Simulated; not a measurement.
# Sn3PN: from a guess to a relaxed structure

The task: take a trial cell of Sn3PN to zero force and stress.

Program: an electronic-structure code. Level of theory: DFT PBE, scalar-relativistic, plane waves, PAW. These are calculated values, not measurements.

## Step 1: The starting structure

Symmetry: P4mm, No. 99, tetragonal system. Conventional cell: a = 4.821 Å, b = 4.821 Å, c = 4.934 Å, α = 90.00°, β = 90.00°, γ = 90.00°. Sn (site symmetry 4mm) is surrounded by 2 P at 2.34 to 2.59 Å and 4 Sn at 3.35 Å and 4 N at 3.43 Å. Sn (site symmetry 2mm) is surrounded by 2 P at 2.43 Å and 2 N at 3.09 Å. Around P (site symmetry 4mm) lie 6 Sn at 2.34 to 2.59 Å. Around N (site symmetry 4mm) lie 8 Sn at 3.09 to 3.43 Å.

As a file:

```
CELL_PARAMETERS angstrom
4.82121 0.00000 0.00000
0.00000 4.82121 0.00000
0.00000 0.00000 4.93448
ATOMIC_POSITIONS crystal
Sn 0.00000 0.00000 0.47900
Sn 0.50000 0.00000 0.95071
Sn 0.00000 0.50000 0.95071
P 0.00000 0.00000 0.00460
N 0.50000 0.50000 0.55898
```

The cell is invented: species swapped into a database cell of SrZrO3 (P4mm, No. 99), with N on the Sr sites, P on the Zr sites and Sn on the O sites. Lengths come from tabulated atomic sizes and are only a guess.

## Step 2: Probe: one point on a coarse mesh

File input.yaml:

```yaml
crystal:
  lattice:
    - [4.8212123, 0.0, 0.0]
    - [0.0, 4.8212123, 0.0]
    - [0.0, 0.0, 4.93447748]
  atoms:
    - { symbol: Sn, position: [0.0, 0.0, 0.479002] }
    - { symbol: Sn, position: [0.5, 0.0, 0.95070797] }
    - { symbol: Sn, position: [0.0, 0.5, 0.95070797] }
    - { symbol: P, position: [0.0, 0.0, 0.004599] }
    - { symbol: "N", position: [0.5, 0.5, 0.55898398] }
basis:
  ecutwfc: 420
kpoints:
  mp_grid: { grid: [4, 4, 4] }
hamiltonian:
  xc: pbe
scf:
  occupations: { method: gaussian, width: 0.1 }
  lower_state_search: "off"
output:
  forces: true
  stress: true
  eigenvalues: true
```

The run is started by

```
dft run input.yaml --threads 1 --pin off --max-ram 2560MiB --backend cpu --events-out ev --progress --plain --runs-dir out
```

Further runs follow: a loose first relaxation; full relaxation.

**Question.** What will these runs give? Wanted: conventional cell; volume; energy over the elements; gap on the mesh.

As calculated:

```
                                                                                quantity                                                                      value
                                                  symmetry at the end (tolerance 0.05 Å)                                                  space group P4mm (No. 99)
                                                                       conventional cell  a = 4.646 Å, b = 4.646 Å, c = 6.025 Å, α = 90.00°, β = 90.00°, γ = 90.00°
                                                                                  volume                                                              26.01 Å³/atom
energy over the elements (uncorrected; H, N, O, F and Cl as molecules), grey Sn, black P                                                              +0.57 eV/atom
                                                                         gap on the mesh                                                               none (metal)
```

**Reading.** The space group P4mm (No. 99) is kept, and the volume per atom grows by 13.4 % from the first guess. The formation energy is positive, so the separate elements lie lower. No finished test with a distortion of lower symmetry is shown, so the end may be a saddle point.

Wall time of the runs with 5 atoms in the input, where recorded: PBE single point, 7.1 s; PBE cell relaxation (2 runs), 3.1 to 7.5 min each. They ran on one thread of Arm Neoverse V1. The times give a sense of scale, and aren't a controlled comparison. The hosts were shared, and the program was a development build.
